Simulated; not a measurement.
# LiB2: what a guessed cell relaxes into

The task: take a trial cell of LiB2 to zero force and stress.

Computed with an electronic-structure code (DFT PBE, scalar-relativistic, plane waves, PAW, unless a step's input says otherwise).

2 further runs of the same task are left out: 1 that didn't finish, 1 set aside as unsound or not needed.

## (1) The structure to begin with

It takes space group Cmmm (No. 65, orthorhombic). The conventional cell has a = 4.399 Å, b = 9.381 Å, c = 3.126 Å, α = 90.00°, β = 90.00°, γ = 90.00°. Li (site symmetry 2/m) is surrounded by 4 B at 2.05 Å and 2 Li at 2.20 Å. Around B (site symmetry m) lie 2 B at 1.86 to 2.06 Å and 2 Li at 2.05 Å.

Structure file:

```xyz
6
Lattice="2.1993 -4.6906 0.0000 2.1993 4.6906 0.0000 0.0000 0.0000 3.1259" Properties=species:S:1:pos:R:3 pbc="T T T"
Li    1.0996    2.3453    0.0000
Li    1.0996   -2.3453    0.0000
B     0.9315    1.0306    1.5629
B     3.4670   -1.0306    1.5629
B     0.9315   -1.0306    1.5629
B     3.4670    1.0306    1.5629
```

The cell is invented: 4-, 6-connected net, elements by coordination (Cmmm, No. 65). The dimensions are guesses.

## (2) Probe: one point on a coarse mesh

Contents of input.yaml:

```yaml
crystal:
  lattice:
    - [2.1992805, -4.69060911, 0.0]
    - [2.1992805, 4.69060911, 0.0]
    - [0.0, 0.0, 3.12589202]
  atoms:
    - { symbol: Li, position: [0.0, 0.5, 0.0] }
    - { symbol: Li, position: [0.5, 0.0, 0.0] }
    - { symbol: B, position: [0.10192005, 0.32163382, 0.5] }
    - { symbol: B, position: [0.89807995, 0.67836618, 0.5] }
    - { symbol: B, position: [0.32163382, 0.10192005, 0.5] }
    - { symbol: B, position: [0.67836618, 0.89807995, 0.5] }
basis:
  ecutwfc: 420
kpoints:
  mp_grid: { grid: [4, 4, 6] }
hamiltonian:
  xc: pbe
scf:
  occupations: { method: gaussian, width: 0.1 }
  lower_state_search: "off"
output:
  forces: true
  stress: true
  eigenvalues: true
```

On the command line:

```
dft run input.yaml --threads 1 --pin off --max-ram 2560MiB --backend cpu --events-out ev --progress --plain --runs-dir out
```

The log of the run, cut to the lines that bear on the results:

```text
Warning: RAYON_NUM_THREADS=1 ignored (pool sized by the plan → 1); use --threads N
[...]
Pseudopotentials: kind: paw
Pseudopotential: Li, paw, valence charge 3, recommended cutoff 420 eV (normal), Li.paw
Pseudopotential: B, paw, valence charge 3, recommended cutoff 420 eV (normal), B.paw
Functional definition: PBE
[...]
Crystal: 6 atoms, lattice volume = 64.493 Å³
Basis set: ecut = 420 eV, 1267 PW (Γ), exchange–correlation on 72×72×48 points (8 copies of the dense FFT grid, shifted against one another)
Bands: 15, of which v1, the nominal top of the filled ones, is band 9 counted from 1 (8 counted from 0)
Symmetry: 8 space group operations
Space group: Cmmm (ITA 65), of the structure as read, at distance tolerance 4.0e-5 Å
[...]
Fermi energy:    4.282166 eV
[...]
--- Forces (eV/Å), atoms counted from 1 ---
  atom   1  Li    -0.00000000     0.00000000    -0.00000000
  atom   2  Li     0.00000000    -0.00000000    -0.00000000
  atom   3  B     -1.36120836    -2.82999010    -0.00000000
  atom   4  B      1.36120836     2.82999010     0.00000000
  atom   5  B     -1.36120836     2.82999010     0.00000000
  atom   6  B      1.36120836    -2.82999010    -0.00000000
[...]
--- Stress (GPa, compression-positive) ---
      -24.561721       0.000000      -0.000000
        0.000000      -5.810059       0.000000
       -0.000000       0.000000      10.967732
  P = ⅓ Tr σ = -6.4680 GPa (-64.680 kbar)
--- Band table (eV; the first three rows and the last of 28) ---
  k-point 0: bands = ["-41.1351", "-40.9760", "-6.0940", "-1.9137", "0.0543", "1.0698", "1.3193", "1.7470", "2.5071", "4.4349", "7.8343", "8.2251", "9.6899", "9.7129", "10.7552"]
[...]
```

It took 2.3 s on 1 thread of AMD EPYC 7R43 (Zen 3), shared host; peak memory 0.38 GiB.

The probe gives pressure -6.5 GPa, largest force 3.14 eV/Å, gap on this mesh none (metal). A guess like this is first relaxed loosely on the coarse mesh.

## (3) A loose first relaxation

Edit input.yaml of step 2 so:

```diff
@@ -25 +25,6 @@
   eigenvalues: true
+relax:
+  adjacent_minimum: "off"
+  f_tol: 0.04
+  max_steps: 70
+  cell: { stress_tol: 0.4 }
```

On the command line:

```
dft run input.yaml --threads 1 --pin off --max-ram 2560MiB --backend cpu --events-out ev --progress --plain --runs-dir out
```

The log of the run:

```text
Warning: RAYON_NUM_THREADS=1 ignored (pool sized by the plan → 1); use --threads N
Engine: dft, x86_64-unknown-linux-gnu
[... 4 set-up lines as earlier in the session ...]
  parameter kappa = 0.804
  parameter beta = 0.06672455060314922
  exchange = pbe_x(kappa = kappa, mu = beta*pi^2/3)
  correlation = pbe_c(beta = beta)
Crystal: 6 atoms, lattice volume = 64.493 Å³
Basis set: ecut = 420 eV, 1267 PW (Γ), exchange–correlation on 72×72×48 points (8 copies of the dense FFT grid, shifted against one another)
Bands: 15, of which v1, the nominal top of the filled ones, is band 9 counted from 1 (8 counted from 0)
[... 2 set-up lines as earlier in the session ...]
k-points: 28 of 96
Non-local potential: Li, projectors of the file, l = 0: 3, l = 1: 2, l = 2: 1
Non-local potential: B, projectors of the file, l = 0: 2, l = 1: 2, l = 2: 1
PAW form: soft (Blöchl's): semilocal exchange-correlation on the pseudo side does not see the compensation charge
PAW one-centre angular grid: Li, 110 points (default); XC on 64 Gauss nodes
PAW one-centre angular grid: B, 110 points (default); XC on 64 Gauss nodes
Initial density: superposition of atomic densities (neutral atoms: chi_scale 0, normalization atom), corrected by the library's trained network
Initial wavefunctions: pseudopotential atomic-orbital guess
Functional: x = pbe(κ = 0.804, μ = 0.2195149727645171), c = pbe(β = 0.06672455060314922)
SCF iter   1: F=—  HF=-1023.486190 eV  |F-HF|=—  |Δ(HF+E_count)|=         —  Δρ=3.56e-3  dr2=1.53e-2  ethr=1.77e-3  ⟨swp⟩=5.5  Hψ=2287  notcnv=0  defer=2
preconditioner: auto → none  [metal: Δε(μ)=0.011 eV  Ē_g=7.030 eV  σ=0.100 eV  W_gap=0.06  n_scr=8 (ndim 8)  ℏωp=17.3 eV  f_vac=0.000  D(μ)=5.59/eV (n_scr^D=64)  sad-step TF]
SCF iter   2: F=—  HF=-1023.484814 eV  |F-HF|=—  |Δ(HF+E_count)|=   1.38e-3  Δρ=2.16e-3  dr2=6.06e-3  ethr=8.48e-5  ⟨swp⟩=1.0  Hψ=644  notcnv=0  defer=2
SCF iter   3: F=—  HF=-1023.483932 eV  |F-HF|=—  |Δ(HF+E_count)|=   8.82e-4  Δρ=2.77e-4  dr2=3.92e-5  ethr=3.37e-5  ⟨swp⟩=2.2  Hψ=559  notcnv=0  defer=2
SCF iter   4: F=—  HF=-1023.483979 eV  |F-HF|=—  |Δ(HF+E_count)|=   4.69e-5  Δρ=9.98e-5  dr2=1.44e-5  ethr=2.18e-7  ⟨swp⟩=2.0  Hψ=578  notcnv=0  defer=2
SCF iter   5: F=—  HF=-1023.483974 eV  |F-HF|=—  |Δ(HF+E_count)|=   4.48e-6  Δρ=1.57e-5  dr2=2.41e-7  ethr=8.02e-8  ⟨swp⟩=2.0  Hψ=539  notcnv=0  defer=2
SCF iter   6: F=-1023.483974 eV  HF=-1023.483974 eV  |F-HF|=5.13e-10  |Δ(HF+E_count)|=   1.46e-9  Δρ=4.55e-6  dr2=1.19e-8  ethr=5.56e-10  ⟨swp⟩=6.6  Hψ=1696  notcnv=0
SCF 1 converged in 6 iterations: F = -1023.483974 eV  dr2 = 1.19e-8
relax step   1: F+E_penalty+E_count = -1023.48397435 eV  Δ(F+E_penalty+E_count) = +0.000e0 eV  max|allowed force component| = 2.830e0 eV/Å  Δτ_max = 0.0000 Å  P = -6.468 GPa  Ω = 64.493 Å³  (6 SCF iters, dr2 threshold 1.00e-7 eV, accepted)
Crystal: 6 atoms, lattice volume = 61.200 Å³
Basis set: ecut = 420 eV, 1195 PW (Γ), exchange–correlation on 72×72×48 points (8 copies of the dense FFT grid, shifted against one another)
Initial density: handed on by an earlier stage of this run
Initial wavefunctions: those handed on with the density
SCF iter   1: F=—  HF=-1025.501201 eV  |F-HF|=—  |Δ(HF+E_count)|=         —  Δρ=2.85e-2  dr2=8.78e-1  ethr=3.10e-3  ⟨swp⟩=5.9  Hψ=2268  notcnv=0
preconditioner: auto → none  [metal: Δε(μ)=0.022 eV  Ē_g=7.724 eV  σ=0.100 eV  W_gap=0.12  n_scr=8 (ndim 8)  ℏωp=17.8 eV  f_vac=0.000  D(μ)=2.24/eV (n_scr^D=16)]
SCF iter   2: F=—  HF=-1025.295508 eV  |F-HF|=—  |Δ(HF+E_count)|=   2.06e-1  Δρ=8.47e-3  dr2=1.06e-1  ethr=3.10e-3  ⟨swp⟩=2.1  Hψ=871  notcnv=0  defer=27
SCF iter   3: F=—  HF=-1025.270440 eV  |F-HF|=—  |Δ(HF+E_count)|=   2.51e-2  Δρ=3.88e-3  dr2=8.91e-3  ethr=5.90e-4  ⟨swp⟩=2.0  Hψ=687  notcnv=0  defer=27
SCF iter   4: F=—  HF=-1025.269231 eV  |F-HF|=—  |Δ(HF+E_count)|=   1.21e-3  Δρ=1.24e-3  dr2=5.68e-4  ethr=4.95e-5  ⟨swp⟩=1.8  Hψ=563  notcnv=0  defer=27
SCF iter   5: F=—  HF=-1025.269302 eV  |F-HF|=—  |Δ(HF+E_count)|=   7.14e-5  Δρ=1.89e-4  dr2=2.18e-5  ethr=3.15e-6  ⟨swp⟩=2.0  Hψ=589  notcnv=0  defer=27
SCF iter   6: F=—  HF=-1025.269302 eV  |F-HF|=—  |Δ(HF+E_count)|=   6.65e-7  Δρ=3.19e-5  dr2=8.79e-7  ethr=1.21e-7  ⟨swp⟩=2.4  Hψ=560  notcnv=0  defer=27
SCF iter   7: F=-1025.269302 eV  HF=-1025.269302 eV  |F-HF|=7.85e-9  |Δ(HF+E_count)|=   5.07e-8  Δρ=6.67e-6  dr2=2.71e-8  ethr=3.33e-9  ⟨swp⟩=7.8  Hψ=2027  notcnv=0
the search or the solves at the SCF's close seem to have found levels that the self-consistency loop had missed (the run counts 1). By its estimate they hold under 1e-12 electrons; where the run keeps them, the occupations were computed again with them
SCF 2 converged in 7 iterations: F = -1025.269302 eV  dr2 = 2.71e-8
relax step   2: F+E_penalty+E_count = -1025.26930183 eV  Δ(F+E_penalty+E_count) = -1.785e0 eV  max|allowed force component| = 2.202e0 eV/Å  Δτ_max = 0.1261 Å  P = -4.111 GPa  Ω = 61.200 Å³  energy of the carried Pulay correction = +2.170e-3 eV  (7 SCF iters, dr2 threshold 6.00e-7 eV, accepted)
Crystal: 6 atoms, lattice volume = 58.582 Å³
Basis set: ecut = 420 eV, 1155 PW (Γ), exchange–correlation on 72×72×48 points (8 copies of the dense FFT grid, shifted against one another)
SCF iter   1: F=—  HF=-1026.650321 eV  |F-HF|=—  |Δ(HF+E_count)|=         —  Δρ=3.97e-2  dr2=1.47e0  ethr=3.10e-3  ⟨swp⟩=5.7  Hψ=2317  notcnv=0
preconditioner: auto → none  [metal: Δε(μ)=0.089 eV  Ē_g=8.522 eV  σ=0.100 eV  W_gap=0.40  n_scr=8 (ndim 8)  ℏωp=18.2 eV  f_vac=0.000  D(μ)=1.94/eV (n_scr^D=12)]
SCF iter   2: F=—  HF=-1026.209942 eV  |F-HF|=—  |Δ(HF+E_count)|=   4.40e-1  Δρ=8.07e-3  dr2=4.14e-2  ethr=3.10e-3  ⟨swp⟩=2.3  Hψ=898  notcnv=0  defer=31
SCF iter   3: F=—  HF=-1026.200138 eV  |F-HF|=—  |Δ(HF+E_count)|=   9.80e-3  Δρ=3.57e-3  dr2=5.06e-3  ethr=2.30e-4  ⟨swp⟩=1.9  Hψ=579  notcnv=0  defer=31
SCF iter   4: F=—  HF=-1026.199867 eV  |F-HF|=—  |Δ(HF+E_count)|=   2.71e-4  Δρ=9.06e-4  dr2=5.18e-4  ethr=2.81e-5  ⟨swp⟩=2.5  Hψ=593  notcnv=0  defer=31
SCF iter   5: F=—  HF=-1026.199911 eV  |F-HF|=—  |Δ(HF+E_count)|=   4.42e-5  Δρ=5.17e-4  dr2=2.82e-4  ethr=2.88e-6  ⟨swp⟩=2.0  Hψ=574  notcnv=0  defer=31
SCF iter   6: F=—  HF=-1026.199853 eV  |F-HF|=—  |Δ(HF+E_count)|=   5.80e-5  Δρ=2.26e-4  dr2=5.76e-5  ethr=1.57e-6  ⟨swp⟩=1.1  Hψ=395  notcnv=0  defer=31
SCF iter   7: F=—  HF=-1026.199840 eV  |F-HF|=—  |Δ(HF+E_count)|=   1.31e-5  Δρ=2.47e-5  dr2=6.86e-7  ethr=3.20e-7  ⟨swp⟩=2.1  Hψ=545  notcnv=0  defer=31
SCF iter   8: F=-1026.199840 eV  HF=-1026.199840 eV  |F-HF|=1.63e-8  |Δ(HF+E_count)|=   1.05e-7  Δρ=4.22e-6  dr2=2.21e-8  ethr=3.33e-9  ⟨swp⟩=8.6  Hψ=2120  notcnv=0
SCF 3 converged in 8 iterations: F = -1026.199840 eV  dr2 = 2.21e-8
relax step   3: F+E_penalty+E_count = -1026.19984001 eV  Δ(F+E_penalty+E_count) = -9.305e-1 eV  max|allowed force component| = 1.042e0 eV/Å  Δτ_max = 0.1305 Å  P = +5.713 GPa  Ω = 58.582 Å³  energy of the carried Pulay correction = +3.977e-3 eV  (8 SCF iters, dr2 threshold 6.00e-7 eV, accepted)
[... from here on, the SCF cycles and remarks between the steps are left out ...]
relax step   4: F+E_penalty+E_count = -1026.73763531 eV  Δ(F+E_penalty+E_count) = -5.378e-1 eV  max|allowed force component| = 1.297e0 eV/Å  Δτ_max = 0.0251 Å  P = +0.823 GPa  Ω = 58.896 Å³  energy of the carried Pulay correction = +3.756e-3 eV  (6 SCF iters, dr2 threshold 6.00e-7 eV, accepted)
relax step   5: F+E_penalty+E_count = -1027.51528925 eV  Δ(F+E_penalty+E_count) = -7.777e-1 eV  max|allowed force component| = 1.474e0 eV/Å  Δτ_max = 0.0450 Å  P = -0.241 GPa  Ω = 57.144 Å³  energy of the carried Pulay correction = +5.003e-3 eV  (6 SCF iters, dr2 threshold 6.00e-7 eV, accepted)
relax step   6: F+E_penalty+E_count = -1027.99317675 eV  Δ(F+E_penalty+E_count) = -4.779e-1 eV  max|allowed force component| = 1.018e0 eV/Å  Δτ_max = 0.0421 Å  P = +0.211 GPa  Ω = 56.368 Å³  energy of the carried Pulay correction = +5.567e-3 eV  (6 SCF iters, dr2 threshold 6.00e-7 eV, accepted)
relax step   7: F+E_penalty+E_count = -1028.18503532 eV  Δ(F+E_penalty+E_count) = -1.919e-1 eV  max|allowed force component| = 6.481e-1 eV/Å  Δτ_max = 0.0517 Å  P = -1.247 GPa  Ω = 54.582 Å³  energy of the carried Pulay correction = +6.893e-3 eV  (6 SCF iters, dr2 threshold 6.00e-7 eV, accepted)
relax step   8: F+E_penalty+E_count = -1028.42795804 eV  Δ(F+E_penalty+E_count) = -2.429e-1 eV  max|allowed force component| = 7.172e-1 eV/Å  Δτ_max = 0.0561 Å  P = +0.316 GPa  Ω = 53.945 Å³  energy of the carried Pulay correction = +7.376e-3 eV  (6 SCF iters, dr2 threshold 6.00e-7 eV, accepted)
relax step   9: F+E_penalty+E_count = -1028.52362703 eV  Δ(F+E_penalty+E_count) = -9.567e-2 eV  max|allowed force component| = 9.726e-1 eV/Å  Δτ_max = 0.0366 Å  P = +6.023 GPa  Ω = 53.997 Å³  energy of the carried Pulay correction = +7.336e-3 eV  (5 SCF iters, dr2 threshold 6.00e-7 eV, accepted)
relax step  10: F+E_penalty+E_count = -1028.63122802 eV  Δ(F+E_penalty+E_count) = -1.076e-1 eV  max|allowed force component| = 5.722e-1 eV/Å  Δτ_max = 0.0428 Å  P = -0.699 GPa  Ω = 56.842 Å³  energy of the carried Pulay correction = +5.222e-3 eV  (7 SCF iters, dr2 threshold 6.00e-7 eV, accepted)
relax step  11: F+E_penalty+E_count = -1028.66406512 eV  Δ(F+E_penalty+E_count) = -3.284e-2 eV  max|allowed force component| = 1.883e-1 eV/Å  Δτ_max = 0.0244 Å  P = -0.855 GPa  Ω = 57.265 Å³  energy of the carried Pulay correction = +4.916e-3 eV  (5 SCF iters, dr2 threshold 6.00e-7 eV, accepted)
relax step  12: F+E_penalty+E_count = -1028.67245446 eV  Δ(F+E_penalty+E_count) = -8.389e-3 eV  max|allowed force component| = 1.217e-1 eV/Å  Δτ_max = 0.0086 Å  P = +0.223 GPa  Ω = 57.647 Å³  energy of the carried Pulay correction = +4.641e-3 eV  (6 SCF iters, dr2 threshold 6.00e-7 eV, accepted)
relax step  13: F+E_penalty+E_count = -1028.67425250 eV  Δ(F+E_penalty+E_count) = -1.798e-3 eV  max|allowed force component| = 2.248e-2 eV/Å  Δτ_max = 0.0083 Å  P = -0.254 GPa  Ω = 57.790 Å³  energy of the carried Pulay correction = +4.539e-3 eV  (5 SCF iters, dr2 threshold 6.00e-7 eV, accepted)
relax step  14: F+E_penalty+E_count = -1028.67490763 eV  Δ(F+E_penalty+E_count) = -6.551e-4 eV  max|allowed force component| = 8.160e-3 eV/Å  Δτ_max = 0.0022 Å  P = +0.031 GPa  Ω = 57.588 Å³  energy of the carried Pulay correction = +4.684e-3 eV  (4 SCF iters, dr2 threshold 6.00e-7 eV, accepted)
relax step  15: F+E_penalty+E_count = -1028.69122033 eV  Δ(F+E_penalty+E_count) = -1.631e-2 eV  max|allowed force component| = 1.000e-2 eV/Å  Δτ_max = 0.0000 Å  P = +0.291 GPa  Ω = 57.588 Å³  stress off target by 6.91e-1 GPa  SCF on the basis re-selected at this cell (its energy is not comparable with the rows above)  (5 SCF iters)
relax step  16: F+E_penalty+E_count = -1028.69157574 eV  Δ(F+E_penalty+E_count) = -3.554e-4 eV  max|allowed force component| = 1.504e-2 eV/Å  Δτ_max = 0.0017 Å  P = +0.078 GPa  Ω = 57.910 Å³  energy of the carried Pulay correction = -3.124e-4 eV  (6 SCF iters, dr2 threshold 6.00e-7 eV, accepted)
iter 1 solved again at ethr=5.19e-8 eV; its pass at ethr=3.10e-3 eV (dr2=9.34e-6 eV) is discarded
SCF iter   1: F=—  HF=-1028.691902 eV  |F-HF|=—  |Δ(HF+E_count)|=         —  Δρ=2.91e-5  dr2=2.20e-8  ethr=5.19e-8  ⟨swp⟩=2.9  Hψ=3331  notcnv=0
preconditioner: auto → Kerker (q_TF=auto, 2.245 Å⁻¹)  [metal: Δε(μ)=0.095 eV  Ē_g=9.532 eV  σ=0.100 eV  W_gap=0.50  n_scr=12 (ndim 8)  ℏωp=18.3 eV  f_vac=0.000  D(μ)=1.48/eV (n_scr^D=8)]
SCF iter   2: F=—  HF=-1028.691918 eV  |F-HF|=—  |Δ(HF+E_count)|=   1.62e-5  Δρ=1.50e-5  dr2=6.07e-9  ethr=1.22e-10  ⟨swp⟩=2.0  Hψ=675  notcnv=0
SCF iter   3: F=-1028.691919 eV  HF=-1028.691919 eV  |F-HF|=1.54e-10  |Δ(HF+E_count)|=   1.12e-6  Δρ=5.03e-7  dr2=6.86e-11  ethr=2.13e-11  ⟨swp⟩=5.8  Hψ=1787  notcnv=0
SCF 17 converged in 3 iterations: F = -1028.691919 eV  dr2 = 6.86e-11
relax step  17: F+E_penalty+E_count = -1028.69191896 eV  Δ(F+E_penalty+E_count) = -3.432e-4 eV  max|allowed force component| = 1.509e-2 eV/Å  Δτ_max = 0.0000 Å  P = +0.084 GPa  Ω = 57.910 Å³  stress off target by 2.21e-1 GPa  SCF on the basis re-selected at this cell (its energy is not comparable with the rows above)  (3 SCF iters)
basis re-selected at this cell: Δ(F+E_penalty+E_count) = -3.432e-4 eV, ΔP = +0.006 GPa vs the last step (what re-selecting the basis moved, of the pressure what is left beyond the Pulay correction that the steps carried, after the strain that the cell walked since its last selection, with what the two solves' SCF thresholds leave and, on support functions, any second-order correction that the steps lacked; it is no measure of the basis error at this ecutwfc). This SCF's stress stands 2.21e-1 GPa from its target on what of the cell is left free (relax.cell.stress_tol is 4.00e-1 GPa) and its largest allowed force component is 1.51e-2 eV/Å (relax.f_tol is 4.00e-2 eV/Å): within both
SCF converged after 3 iterations
Free energy (F): -1028.691919 eV
Harris-Foulkes:  -1028.691919 eV  (|F-HF|=1.54e-10)
Internal energy: -1028.684522 eV  (E = F + TS)
E sigma→0 (E₀):  -1028.688221 eV
Entropy (-TS):   -0.007397 eV (-1.233 meV/atom)
Fermi energy:    5.640637 eV
--- Per-component energies (eV) ---
  E_band       = -165.779759
  E_kinetic    = 230.692109
  E_local      = -381.659034  (includes V_loc(G=0)·N_el)
  E_nonlocal   = -17.417599
  E_hartree    = 107.451734
  E_xc         = -146.968255
  E_vxc        = -176.168988  (∫ρ·V_xc dr)
  E_paw        = -356.535755  (= ΣΔE_a)
  E_vpaw       = -36.129721  (= ΣTr[D̂ρ^β])
  E_aug_tail   = -0.000011  (compensation charges beyond the density's cutoff)
  E_ewald      = -464.247711
  E_smearing   = -0.007397  (= −TS)
  E_closure    = 0.000000  (closes the sum)
  Σ components = -1028.691919   (vs F -1028.691919, Δ=0.00e0)
--- Forces (eV/Å), atoms counted from 1 ---
  atom   1  Li     0.00000000    -0.00000000     0.00000000
  atom   2  Li    -0.00000000     0.00000000     0.00000000
  atom   3  B      0.00010891    -0.01509494     0.00000000
  atom   4  B     -0.00010891     0.01509494     0.00000000
  atom   5  B      0.00010891     0.01509494     0.00000000
  atom   6  B     -0.00010891    -0.01509494     0.00000000
  max |Σ_I F_I| component: 1.73e-18 eV/Å
--- Stress (GPa, compression-positive) ---
        0.221267      -0.000000      -0.000000
       -0.000000      -0.012443       0.000000
       -0.000000       0.000000       0.043176
  P = ⅓ Tr σ = 0.0840 GPa (0.840 kbar)
--- Band table (eV; the first three rows and the last of 28) ---
  k-point 0: bands = ["-43.1894", "-41.8603", "-6.6083", "-2.0658", "-0.2821", "0.9399", "2.3733", "2.5431", "5.9980", "7.8195", "9.8399", "10.3905", "10.8540", "11.0434", "11.2492"]
  k-point 1: bands = ["-43.1891", "-41.8602", "-6.5129", "-1.8902", "-0.3230", "0.9739", "1.7277", "2.6158", "4.9779", "7.9258", "10.3674", "10.7794", "10.8493", "11.4980", "11.6324"]
  k-point 2: bands = ["-43.1884", "-41.8600", "-6.3032", "-1.4570", "-0.4025", "0.6857", "1.0431", "2.7693", "3.4512", "8.1723", "10.3211", "10.4488", "10.9434", "11.9567", "12.1460"]
  k-point 27: bands = ["-43.1881", "-41.8599", "-5.6660", "-3.6800", "0.3459", "0.8250", "2.3978", "3.2874", "3.5072", "7.5273", "8.2054", "10.1091", "10.6657", "11.8258", "12.5146"]
--- Relaxed structure (15 steps of the walk, 15 accepted, 2 SCFs on fresh bases) ---
  F+E_penalty+E_count = -1028.69191896 eV   max|allowed force component| = 1.509e-2 eV/Å   (the final SCF, on the basis selected at the relaxed cell)
  cell:  # Å, volume = 57.9099 Å³
    - [1.622462372923632, -4.904889818351515, 9.477469439023163e-33]
    - [1.622462372923632, 4.904889818351515, 6.999527446127379e-33]
    - [1.0696160107953287e-32, -8.256687905524307e-34, 3.6384697039670053]
  atoms:
    - { symbol: Li, position: [-1.3102256177818705e-65, 0.5, 2.9140227975882393e-33] }
    - { symbol: Li, position: [0.5, 6.026568640305598e-66, -3.178602652180933e-33] }
    - { symbol: B, position: [0.1492115037381597, 0.3507874401275478, 0.4999999999999999] }
    - { symbol: B, position: [0.8507884962618405, 0.6492125598724524, 0.4999999999999999] }
    - { symbol: B, position: [0.3507874401275478, 0.1492115037381597, 0.4999999999999999] }
    - { symbol: B, position: [0.6492125598724524, 0.8507884962618405, 0.4999999999999999] }
```

Wall time 44 s (1 thread of AMD EPYC 7R43 (Zen 3), shared host); peak memory 0.39 GiB.

The steps of the relaxation:

| step | energy from step 1 (eV/cell) | largest force component (eV/Å) | pressure (GPa) | volume (Å³) |
| --- | --- | --- | --- | --- |
| 1 | 0.0000 | 2.8300 | -6.47 | 64.49 |
| 2 | -1.7853 | 2.2023 | -4.11 | 61.20 |
| 3 | -2.7159 | 1.0420 | 5.71 | 58.58 |
| 4 | -3.2537 | 1.2972 | 0.82 | 58.90 |
| 5 | -4.0313 | 1.4739 | -0.24 | 57.14 |
| 6 | -4.5092 | 1.0184 | 0.21 | 56.37 |
| 7 | -4.7011 | 0.6481 | -1.25 | 54.58 |
| 8 | -4.9440 | 0.7172 | 0.32 | 53.95 |
| 9 | -5.0397 | 0.9726 | 6.02 | 54.00 |
| 10 | -5.1473 | 0.5722 | -0.70 | 56.84 |
| 11 | -5.1801 | 0.1883 | -0.85 | 57.26 |
| 12 | -5.1885 | 0.1217 | 0.22 | 57.65 |
| 13 | -5.1903 | 0.0225 | -0.25 | 57.79 |
| 14 | -5.1909 | 0.0082 | 0.03 | 57.59 |
| 15 | -5.2072 | 0.0100 | 0.29 | 57.59 |
| 16 | -5.2076 | 0.0150 | 0.08 | 57.91 |
| 17 | -5.2079 | 0.0151 | 0.08 | 57.91 |

Step 1 is the start. Steps 15, 17 each repeat the geometry before them on a plane-wave basis chosen anew, so the energy can jump there without any move.

Lengths and angles in the start's conventional setting:

|  | before | after | change |
| --- | --- | --- | --- |
| a (Å) | 4.399 | 3.245 | -26.2 % |
| b (Å) | 9.381 | 9.810 | +4.6 % |
| c (Å) | 3.126 | 3.638 | +16.4 % |
| volume (Å³/atom) | 10.75 | 9.65 | -10.2 % |
| shortest distance (Å) | 1.863 | 1.622 | -12.9 % |
| space group (0.01 Å) | Cmmm | Pmmm | changed |

[end of part 1 of 4]
